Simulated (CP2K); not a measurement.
# UPBE/DZVP-MOLOPT-SR-GTH (core potential) run of CH6AlOSi (SMILES [CH3][Al][O][SiH3]), part 2 of 2

CP2K 2026.2. The steps go on from the part before.

### 3 The quartet, same level

Contents of calc.inp:

```
&FORCE_EVAL
  METHOD QS
  &DFT
    BASIS_SET_FILE_NAME BASIS_MOLOPT
    POTENTIAL_FILE_NAME GTH_POTENTIALS
    MULTIPLICITY 4
    UNRESTRICTED_KOHN_SHAM T
    &QS
      METHOD GPW
      EPS_DEFAULT 1.0E-10
    &END
    &MGRID
      CUTOFF 400
      REL_CUTOFF 50
      NGRIDS 4
    &END
    &POISSON
      PERIODIC NONE
      POISSON_SOLVER MULTIPOLE
    &END
    &SCF
      SCF_GUESS ATOMIC
      EPS_SCF 1.0E-05
      MAX_SCF 40
      &OT
        MINIMIZER CG
        PRECONDITIONER FULL_ALL
      &END
      &OUTER_SCF
        EPS_SCF 1.0E-05
        MAX_SCF 5
      &END
    &END
    &XC
      &XC_FUNCTIONAL PBE
      &END
    &END
    &PRINT
      &MOMENTS
        PERIODIC F
        REFERENCE COM
        MAX_MOMENT 1
      &END
      &MO_CUBES
        NLUMO 2
        NHOMO -1
        WRITE_CUBE F
      &END
      &HIRSHFELD OFF
      &END
    &END
  &END
  &SUBSYS
    &CELL
      ABC 9.7 12.6 11.7
      PERIODIC NONE
    &END
    &COORD
      UNIT bohr
      C      0.4607152     3.7450592    -2.5348786
      Al     2.0531874     0.5680517    -1.4477192
      O      0.3669848    -1.2485421     0.5841143
      Si    -0.5440522    -3.5137568     2.4453056
      H     -1.3246980     3.3104222    -3.4855998
      H      0.0279679     4.8870207    -0.8649276
      H      1.6436838     4.8490372    -3.8113886
      H      1.2978639    -5.6400766     2.4260304
      H     -3.0443488    -4.4933908     1.6151489
      H     -0.7804569    -2.5605789     5.0793949
    &END
    &TOPOLOGY
      &CENTER_COORDINATES
      &END
    &END
    &KIND C
      BASIS_SET DZVP-MOLOPT-SR-GTH-q4
      POTENTIAL GTH-PBE-q4
    &END
    &KIND Al
      BASIS_SET DZVP-MOLOPT-SR-GTH-q3
      POTENTIAL GTH-PBE-q3
    &END
    &KIND O
      BASIS_SET DZVP-MOLOPT-SR-GTH-q6
      POTENTIAL GTH-PBE-q6
    &END
    &KIND Si
      BASIS_SET DZVP-MOLOPT-SR-GTH-q4
      POTENTIAL GTH-PBE-q4
    &END
    &KIND H
      BASIS_SET DZVP-MOLOPT-SR-GTH-q1
      POTENTIAL GTH-PBE-q1
    &END
  &END
&END

&GLOBAL
  PROJECT calc
  RUN_TYPE ENERGY
  PRINT_LEVEL MEDIUM
&END
```

Run with:

```console
$ OMP_NUM_THREADS=1 cp2k.psmp calc.inp > calc.out
```

The log of the run:

```text
CP2K| version string:                                       CP2K version 2026.2
 CP2K| Input file name                                                  calc.inp

 GLOBAL| Basis set file name                                        BASIS_MOLOPT
 GLOBAL| Potential file name                                      GTH_POTENTIALS
 GLOBAL| Coordinate file name                                      __STD_INPUT__
 GLOBAL| Method name                                                        CP2K
 GLOBAL| Project name                                                       calc
 GLOBAL| Run type                                                         ENERGY
 GLOBAL| FFT library                                                       FFTW3
 GLOBAL| Diagonalization library                                       ScaLAPACK
 GLOBAL| Global print level                                               MEDIUM
 GLOBAL| Total number of message passing processes                             1
 GLOBAL| Number of threads for this process                                    1
 GLOBAL| CPU model name                     Intel(R) Xeon(R) Processor @ 2.70GHz

 CELL| Volume [angstrom^3]:                                          1429.974000
 CELL| Vector a [angstrom]:       9.700     0.000     0.000   |a| =     9.700000
 CELL| Vector b [angstrom]:       0.000    12.600     0.000   |b| =    12.600000
 CELL| Vector c [angstrom]:       0.000     0.000    11.700   |c| =    11.700000
 CELL| Angle (b,c), alpha [degree]:                                    90.000000
 CELL| Angle (a,c), beta  [degree]:                                    90.000000
 CELL| Angle (a,b), gamma [degree]:                                    90.000000
 CELL| Numerically orthorhombic:                                             YES
 CELL| Periodicity                                                          NONE

 GENERATE|  Preliminary Number of Bonds generated:                             0
 GENERATE|  Achieved consistency in connectivity generation.

 PW_GRID| Information for grid number                                          1
 PW_GRID| Cutoff [a.u.]                                                     20.1
 PW_GRID| spherical cutoff:                                                   NO
 PW_GRID|   Bounds   1              0      49                Points:          50
 PW_GRID|   Bounds   2              0      49                Points:          50
 PW_GRID|   Bounds   3              0      49                Points:          50
 PW_GRID| Volume element (a.u.^3)  0.7720E-01     Volume (a.u.^3)      9649.9430
 PW_GRID| Grid span                                                    HALFSPACE

 DFT| Spin unrestricted (spin-polarized) Kohn-Sham calculation               UKS
 DFT| Multiplicity                                                             4
 DFT| Number of spin states                                                    2
 DFT| Charge                                                                   0
 DFT| Self-interaction correction (SIC)                                       NO
 DFT| Cutoffs: density                                              1.000000E-10
 DFT|          gradient                                             1.000000E-10
 DFT|          tau                                                  1.000000E-10
 DFT|          cutoff_smoothing_range                               0.000000E+00
 DFT| XC density smoothing                                                  NONE
 DFT| XC derivatives                                                          PW

 FUNCTIONAL| PBE:

 QS| Method:                                                                 GPW
 QS| Density plane wave grid type                        NON-SPHERICAL FULLSPACE
 QS| Number of grid levels:                                                    4
 QS| Density cutoff [a.u.]:                                                200.0
 QS| Multi grid cutoff [a.u.]: 1) grid level                               200.0
 QS|                           2) grid level                                66.7
 QS|                           3) grid level                                22.2
 QS|                           4) grid level                                 7.4
 QS| Grid level progression factor:                                          3.0
 QS| Relative density cutoff [a.u.]:                                        25.0
 QS| Interaction thresholds: eps_pgf_orb:                                1.0E-05
 QS|                         eps_filter_matrix:                          0.0E+00
 QS|                         eps_core_charge:                            1.0E-12
 QS|                         eps_rho_gspace:                             1.0E-10
 QS|                         eps_rho_rspace:                             1.0E-10
 QS|                         eps_gvg_rspace:                             1.0E-05
 QS|                         eps_ppl:                                    1.0E-02
 QS|                         eps_ppnl:                                   1.0E-07

 ATOMIC KIND INFORMATION

  1. Atomic kind: C                                     Number of atoms:       1

     Orbital Basis Set                                     DZVP-MOLOPT-SR-GTH-q4

       Number of orbital shell sets:                                           1
       Number of orbital shells:                                               5
       Number of primitive Cartesian functions:                                5
[... 195 lines left out ...]
  Decoupling Energy:                                               0.0029642405
[... 5 lines left out ...]
  Decoupling Energy:                                               0.0001992247
[... 5 lines left out ...]
  Decoupling Energy:                                              -0.0000439331
[... 5 lines left out ...]
  Decoupling Energy:                                               0.0000460511
[... 5 lines left out ...]
  Decoupling Energy:                                               0.0001224065
[... 5 lines left out ...]
  Decoupling Energy:                                               0.0001126507
[... 5 lines left out ...]
  Decoupling Energy:                                               0.0001443292
[... 5 lines left out ...]
  Decoupling Energy:                                               0.0001511838
[... 5 lines left out ...]
  Decoupling Energy:                                               0.0001537795
[... 5 lines left out ...]
  Decoupling Energy:                                               0.0001563721
[... 5 lines left out ...]
  Decoupling Energy:                                               0.0001688604
[... 5 lines left out ...]
  Decoupling Energy:                                               0.0001632193
[... 5 lines left out ...]
  Decoupling Energy:                                               0.0000762666
[... 5 lines left out ...]
  Decoupling Energy:                                               0.0001110685
[... 5 lines left out ...]
  Decoupling Energy:                                               0.0000689961
[... 5 lines left out ...]
  Decoupling Energy:                                               0.0000162069
[... 5 lines left out ...]
  Decoupling Energy:                                               0.0000121665
[... 5 lines left out ...]
  Decoupling Energy:                                               0.0000023326
[... 5 lines left out ...]
  Decoupling Energy:                                               0.0000014672
[... 5 lines left out ...]
  Decoupling Energy:                                               0.0000017316
[... 5 lines left out ...]
  Decoupling Energy:                                               0.0000076886
[... 5 lines left out ...]
  Decoupling Energy:                                               0.0000093169
[... 5 lines left out ...]
  Decoupling Energy:                                               0.0000096520
[... 5 lines left out ...]
  Decoupling Energy:                                               0.0000110479
[... 5 lines left out ...]
  Decoupling Energy:                                               0.0000083201
[... 5 lines left out ...]
  Decoupling Energy:                                               0.0000079103
[... 15 lines left out ...]
  Core Hamiltonian energy:                                     22.63858430257383
[... 3 lines left out ...]
  Total energy:                                               -31.05501634952804
[... 14 lines left out ...]
  Decoupling Energy:                                               0.0000067969
[... 5 lines left out ...]
  Decoupling Energy:                                               0.0000054715
[... 5 lines left out ...]
  Decoupling Energy:                                               0.0000135114
[... 5 lines left out ...]
  Decoupling Energy:                                               0.0000198234
[... 5 lines left out ...]
  Decoupling Energy:                                               0.0000170913
[... 5 lines left out ...]
  Decoupling Energy:                                               0.0000214862
[... 5 lines left out ...]
  Decoupling Energy:                                               0.0000205729
[... 5 lines left out ...]
  Decoupling Energy:                                               0.0000249017
[... 5 lines left out ...]
  Decoupling Energy:                                               0.0000252177
[... 5 lines left out ...]
  Decoupling Energy:                                               0.0000250258
[... 5 lines left out ...]
  Decoupling Energy:                                               0.0000257462
[... 5 lines left out ...]
  Decoupling Energy:                                               0.0000255421
[... 5 lines left out ...]
  Decoupling Energy:                                               0.0000257173
[... 5 lines left out ...]
  Decoupling Energy:                                               0.0000263696
[... 5 lines left out ...]
  Decoupling Energy:                                               0.0000261842
[... 1 line left out ...]
  Decoupling Energy:                                               0.0000263860
     - OT LS       0.33E+00    5.2                      -31.0565267234
  Decoupling Energy:                                               0.0000263220
    23 OT CG       0.33E+00    7.6     0.00001082       -31.0565267351 -5.42E-08
  Decoupling Energy:                                               0.0000263137
     - OT LS       0.46E+00    3.5                      -31.0565267818
  Decoupling Energy:                                               0.0000263105
    24 OT CG       0.46E+00    6.5     0.00000775       -31.0565267856 -5.04E-08

  *** SCF run converged in    24 steps ***

  Electronic density on regular grids:        -23.0000000004       -0.0000000004
  Core density on regular grids:               22.9999999976       -0.0000000024
  Total charge density on r-space grids:       -0.0000000028
  Total charge density g-space grids:          -0.0000000028

  Overlap energy of the core charge distribution:               0.00000089377720
  Self energy of the core charge distribution:                -79.22394702259902
  Core Hamiltonian energy:                                     22.63995897423000
  Hartree energy:                                              34.88198329078071
  Exchange-correlation energy:                                 -9.35452292174522

  Total energy:                                               -31.05652678555634

  outer SCF iter =    2 RMS gradient =   0.77E-05 energy =        -31.0565267856
  outer SCF loop converged in   2 iterations or  126 steps

  Integrated spin density:                                          3.0000000001
  Integrated absolute spin density:                                 3.0265314941
  Ideal and single determinant S**2 :                    3.750000       3.753510

 !-----------------------------------------------------------------------------!
                     Mulliken Population Analysis

 #  Atom  Element  Kind  Atomic population (alpha,beta) Net charge  Spin moment
       1     C        1         2.398541     1.868619    -0.267160     0.529923
       2     Al       2         2.485363     0.453801     0.060835     2.031562
       3     O        3         3.313906     3.074258    -0.388164     0.239648
[... 6 lines of this table left out ...]
      10     H        5         0.472144     0.470451     0.057405     0.001693
 # Total charge and spin       13.000000    10.000000    -0.000000     3.000000

 !-----------------------------------------------------------------------------!

 ELECTRIC/MAGNETIC MOMENTS
  Reference Point [Bohr]             10.21420042     11.63104509     10.52728513
  Charges
    Electronic=    -23.00000000    Core=    23.00000000    Total=    -0.00000000
  Dipoles are based on the traditional operator.
  Dipole moment [Debye]
    X= -0.2006115E+01 Y=  0.6258483E+00 Z=  0.5508905E+00  Total=      2.1724788

  Eigenvalues of the occupied subspace spin            1
 ---------------------------------------------
      -0.91144271     -0.66629902     -0.51790545     -0.41845012
      -0.39609953     -0.39180366     -0.36755824     -0.35418505
      -0.34302212     -0.30108801     -0.28604725     -0.15792284
      -0.06526689
 Fermi Energy [eV] :   -1.776003

  Eigenvalues of the occupied subspace spin            2
 ---------------------------------------------
      -0.89521244     -0.64331296     -0.51058062     -0.40761341
      -0.38750308     -0.38120465     -0.35070526     -0.34713650
      -0.28446732     -0.27733575
 Fermi Energy [eV] :   -7.546690

  Using OT eigensolver for additional unoccupied orbitals spin            1
  Lowest Eigenvalues of the unoccupied subspace spin            1
 -----------------------------------------------------
 OT| Eigensolver reached convergence in 205 iterations
      -0.02523283      0.03775476

  Using OT eigensolver for additional unoccupied orbitals spin            2
  Lowest Eigenvalues of the unoccupied subspace spin            2
 -----------------------------------------------------
 OT| Eigensolver reached convergence in 147 iterations
      -0.27455023     -0.05183041

 HOMO - LUMO gap [eV] :    1.089382
 HOMO - LUMO gap [eV] :    0.075798

 ENERGY| Total FORCE_EVAL ( QS ) energy [hartree]            -31.056526785556336

 MEMORY| Estimated peak process memory [MiB]                                1406

 -------------------------------------------------------------------------------
 ----                             MULTIGRID INFO                            ----
 -------------------------------------------------------------------------------
 count for grid        1:          17518          cutoff [a.u.]          200.00
 count for grid        2:          14935          cutoff [a.u.]           66.67
 count for grid        3:          10841          cutoff [a.u.]           22.22
 count for grid        4:           2214          cutoff [a.u.]            7.41
 total gridlevel count  :          45508

 -------------------------------------------------------------------------------
 -                                                                             -
 -                                T I M I N G                                  -
 -                                                                             -
 -------------------------------------------------------------------------------
 SUBROUTINE                       CALLS  ASD         SELF TIME        TOTAL TIME
                                MAXIMUM       AVERAGE  MAXIMUM  AVERAGE  MAXIMUM
 CP2K                                 1  1.0    0.126    0.126  637.701  637.701
 qs_energies                          1  2.0    0.000    0.000  636.466  636.466
 scf_env_do_scf                       1  3.0    0.001    0.001  632.432  632.432
 scf_env_do_scf_inner_loop          126  4.0    0.020    0.020  619.529  619.529
 qs_ks_update_qs_env                128  5.0    0.003    0.003  499.359  499.359
 rebuild_ks_matrix                  126  6.0    0.001    0.001  499.334  499.334
 qs_ks_build_kohn_sham_matrix       126  7.0    0.042    0.042  499.334  499.334
 qs_vxc_create                      126  8.0    0.007    0.007  410.462  410.462
 fft_wrap_pw1pw2                   3115 10.1    0.133    0.133  377.426  377.426
 fft_wrap_pw1pw2_200               1969 11.7   28.184   28.184  365.003  365.003
 xc_vxc_pw_create                    64  9.0    6.880    6.880  279.369  279.369
 xc_rho_set_and_dset_create         126 10.0   10.071   10.071  272.485  272.485
 xc_pw_derive                      1140 11.0    0.041    0.041  254.458  254.458
 fft3d_s                           3116 12.1  141.833  141.833  141.897  141.897
 qs_rho_update_rho_low              127  5.0    0.003    0.003  132.769  132.769
 -------------------------------------------------------------------------------

 -------------------------------------------------------------------------------
```

Run time: 11 min. Hardware: 1 thread of Intel Xeon at 2.70GHz, shared host; peak memory 1.4 GiB.

### 4 Results

The summary covers parts 1 to 2.

Level: UPBE/DZVP-MOLOPT-SR-GTH (core potential).

```
                                        quantity         value
                           doublet: total energy  -31.26046 Eh
                          doublet: dipole moment        1.14 D
     doublet: HOMO energy (highest over α and β)      -4.38 eV
      doublet: LUMO energy (lowest over α and β)      -2.50 eV
                                   doublet: ⟨S²⟩         0.753
                           quartet: total energy  -31.05653 Eh
                          quartet: dipole moment        2.17 D
     quartet: HOMO energy (highest over α and β)      -1.78 eV
                                   quartet: ⟨S²⟩         3.754
vertical energy of the quartet above the doublet      5.549 eV
```

**Reading.** At this shape the quartet lies 5.55 eV (128 kcal/mol) above the doublet.
